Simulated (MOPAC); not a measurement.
# HfN2H5ClO (SMILES [NH2][Hf]([NH2])([OH])[Cl]) at PM6-D3H4

Aim: the vertical ionisation energy of HfN2H5ClO at PM6-D3H4, from 2 runs. 

The results are computed with MOPAC 23.2.5.

2 further runs of the same task are left out: 2 set aside as unsound or not needed.

### 1 The molecule

HfN2H5ClO: 10 atoms, total charge 0, spin state singlet. As SMILES, `[NH2][Hf]([NH2])([OH])[Cl]`. The shape was relaxed beforehand at PM6-D3H4. This is one conformer, not always the lowest.

Bond lengths: N1–Hf2 2.004 Å, Hf2–N3 2.004 Å, Hf2–O4 1.835 Å, Hf2–Cl5 2.419 Å, N1–H6 1.095 Å, N1–H7 1.091 Å, N3–H8 1.091 Å, N3–H9 1.095 Å, O4–H10 0.996 Å. Some angles: N1–Hf2–N3 113.7°, N1–Hf2–O4 113.4°, N1–Hf2–Cl5 102.0°, N3–Hf2–O4 113.4°, N3–Hf2–Cl5 102.0°, O4–Hf2–Cl5 111.2°, Hf2–N1–H6 126.8°, Hf2–N1–H7 127.9°, Hf2–N3–H8 127.9°, Hf2–N3–H9 126.8°.

### 2 Vibrational wavenumbers at PM6-D3H4

mol.mop reads:

```
PM6-D3H4 THERMO FORCE AUX(PRECISION=6) THREADS=1


N 1.510071 1 0.973484 1 -0.408335 1
Hf -0.159800 1 -0.134203 1 -0.420385 1
N -1.317850 1 0.137273 1 1.192325 1
O 0.140588 1 -1.901674 1 -0.812732 1
Cl -1.459954 1 0.937038 1 -2.156917 1
H 1.630268 1 1.974697 1 0.019714 1
H 2.519953 1 0.667007 1 -0.686506 1
H -1.837435 1 -0.621595 1 1.779977 1
H -1.445054 1 1.065423 1 1.760133 1
H 0.311824 1 -2.862098 1 -1.011463 1
```

Command:

```console
$ mopac mol.mop
```

mol.out:

```text
MOPAC v23.2.5
PM6-D3H4 CALCULATION RESULTS
[...]
           Empirical Formula: H5 N2 O Hf Cl  =    10 atoms
      MOLECULAR POINT GROUP   :   Cs
[...]
 DIPOLE           X         Y         Z       TOTAL
 POINT-CHG.    -1.561     2.391    -1.998     3.485
 HYBRID        -0.229     0.351    -1.263     1.331
 SUM           -1.791     2.742    -3.261     4.622
          GRADIENT NORM =   0.03958
[...]
          ZERO POINT ENERGY      34.834 KCAL/MOL
[...]
 FREQUENCY           107.10         Hf 2 -- O  4         +26.9% (178.8%)      5.2%
[...]
 FREQUENCY           107.12         N  1 -- Hf 2         +20.8% (176.8%)     11.7%
[...]
 FREQUENCY          2596.62         N  1 -- H  6         +28.3% ( 54.8%)     99.4%
[...]
 FREQUENCY          2597.78         N  3 -- H  9         +27.4% ( 53.9%)     99.3%
[...]
 FREQUENCY          2711.67         N  3 -- H  8         +28.7% ( 52.0%)     98.9%
[...]
 FREQUENCY          2717.18         N  1 -- H  7         +27.8% ( 51.0%)     98.7%
[...]
   TEMP. (K)   PARTITION FUNCTION   H.O.F.    ENTHALPY  HEAT CAPACITY ENTROPY
                                   KCAL/MOL   CAL/MOLE    CAL/K/MOL  CAL/K/MOL
 298.00  VIB.     0.8777D+02                  3397.0152    21.9435    20.2915
         ROT.     0.3212D+06                   888.2803     2.9808    28.1781
         INT.     0.2819D+08                  4285.2955    24.9243    48.4697
         TRA.     0.4123D+28                  1480.4672     4.9680    42.5981
         TOT.                     -140.549    5765.7626    29.8923    91.0678
 200.00  VIB.     0.1319D+02                  1529.0168    15.8455    12.7714
         ROT.     0.1766D+06                   596.1613     2.9808    26.9895
[...]
           FORCE CONSTANT IN CARTESIAN COORDINATES (Millidynes/A)
    ATOM   CHEMICAL       X               Y               Z
   NUMBER   SYMBOL  FORCE CONSTANT  FORCE CONSTANT  FORCE CONSTANT
      1       N        5.180206        3.053926        2.165237
      2      Hf        5.669308        6.100115        5.166544
      3       N        3.265835        4.965753        2.167781
      4       O        1.583275        2.874009        3.518883
      5      Cl        0.180292        0.284727        1.623345
      6       H        2.096160        1.908693        0.965189
      7       H        2.172640        1.610221        1.274493
      8       H        2.536507        1.242930        1.277916
      9       H        0.974758        3.030172        0.965111
     10       H        0.796234        1.506085        1.947875
[...]
 * JOB ENDED NORMALLY *
[...]
```

It took 0.34 s on 1 thread of Arm Neoverse N1, shared host.

### 3 The doublet cation: a single-point energy at PM6-D3H4

input.mop reads:

```
PM6-D3H4 DOUBLET CHARGE=1 1SCF DISP UHF AUX(PRECISION=6) THREADS=1
ClH5HfN2O, PM6-D3H4

N      1.510071 +1     0.973484 +1    -0.408335 +1
Hf    -0.159800 +1    -0.134203 +1    -0.420385 +1
N     -1.317850 +1     0.137273 +1     1.192325 +1
O      0.140588 +1    -1.901674 +1    -0.812732 +1
Cl    -1.459954 +1     0.937038 +1    -2.156917 +1
H      1.630268 +1     1.974697 +1     0.019714 +1
H      2.519953 +1     0.667007 +1    -0.686506 +1
H     -1.837435 +1    -0.621595 +1     1.779977 +1
H     -1.445054 +1     1.065423 +1     1.760133 +1
H      0.311824 +1    -2.862098 +1    -1.011463 +1
```

Command:

```console
$ mopac input.mop
```

input.out:

```text
MOPAC v23.2.5
PM6-D3H4 CALCULATION RESULTS
[...]
           Empirical Formula: H5 N2 O Hf Cl  =    10 atoms
      MOLECULAR POINT GROUP   :   Cs
[...]
     SCF FIELD WAS ACHIEVED
[...]
                              SUM =         54.74785 KCAL/MOL = FINAL HEAT OF FORMATION
          TOTAL ENERGY            =      -1036.33338 EV
          ELECTRONIC ENERGY       =      -2958.52515 EV
          CORE-CORE REPULSION     =       1922.19177 EV
          COSMO AREA              =        141.47 SQUARE ANGSTROMS
          COSMO VOLUME            =        131.06 CUBIC ANGSTROMS
          IONIZATION POTENTIAL    =         13.691335 EV
          ALPHA SOMO LUMO (EV)    =        -15.135 -6.006
          BETA  SOMO LUMO (EV)    =        -13.691 -8.025
          NO. OF ALPHA ELECTRONS  =         16
          NO. OF BETA  ELECTRONS  =         15
          MOLECULAR WEIGHT        =        262.9953         POINT GROUP:  Cs
[...]
                             CARTESIAN COORDINATES
   1    N        1.510071000     0.973484000    -0.408335000
   2   Hf       -0.159800000    -0.134203000    -0.420385000
   3    N       -1.317850000     0.137273000     1.192325000
   4    O        0.140588000    -1.901674000    -0.812732000
   5   Cl       -1.459954000     0.937038000    -2.156917000
   6    H        1.630268000     1.974697000     0.019714000
   7    H        2.519953000     0.667007000    -0.686506000
   8    H       -1.837435000    -0.621595000     1.779977000
   9    H       -1.445054000     1.065423000     1.760133000
  10    H        0.311824000    -2.862098000    -1.011463000
           Empirical Formula: H5 N2 O Hf Cl  =    10 atoms
[...]
              NET ATOMIC CHARGES AND DIPOLE CONTRIBUTIONS
  ATOM NO.   TYPE          CHARGE      No. of ELECS.   s-Pop       p-Pop       d-Pop
    1          N          -0.066702        5.0667     1.43417     3.63253
    2         Hf          -0.323629        4.3236     0.71394     0.74462     2.86507
    3          N          -0.069121        5.0691     1.43403     3.63509
    4          O          -0.254493        6.2545     1.56154     4.69296
    5         Cl           0.289089        6.7109     1.95897     4.74963     0.00231
    6          H           0.257634        0.7424     0.74237
    7          H           0.262778        0.7372     0.73722
    8          H           0.262798        0.7372     0.73720
    9          H           0.257702        0.7423     0.74230
   10          H           0.383943        0.6161     0.61606
 DIPOLE           X         Y         Z       TOTAL
 POINT-CHG.     1.022     2.117     2.875     3.713
 HYBRID         0.488    -0.353     0.667     0.899
 SUM            1.510     1.764     3.542     4.235
[...]
                    (S**2)  =    0.859667
[...]
 * JOB ENDED NORMALLY *
[...]
```

Run time: 0.06 s. Hardware: 1 thread of Arm Neoverse N1, shared host.

### 4 Results

At PM6-D3H4:

| quantity | value |
| --- | --- |
| run 2, PM6-D3H4: heat of formation | -140.5 kcal/mol |
| run 2, PM6-D3H4: lowest harmonic wavenumber | 107 cm⁻¹ |
| run 2, PM6-D3H4: highest harmonic wavenumber | 2717 cm⁻¹ |
| run 2, PM6-D3H4: zero-point energy | 145.7 kJ/mol |
| doublet cation: total energy | -38.08455 Eh |
| doublet cation: HOMO energy (over α and β) | -13.69 eV |
| doublet cation: LUMO energy (over α and β) | -8.03 eV |
| doublet cation: dispersion energy | -4.05 kJ/mol |
| doublet cation: heat of formation | 54.7 kcal/mol |
| doublet cation: ⟨S²⟩ | 0.860 |
| vertical ionisation energy (to the doublet cation) | 8.469 eV |

What this shows: Removing an electron at fixed nuclei costs 8.47 eV (817 kJ/mol). All 24 modes (run 2, PM6-D3H4) are real, so the shape is a minimum at this level. ⟨S²⟩ (doublet cation) is 0.86 where a pure doublet has 0.75: the reference is spin-contaminated.
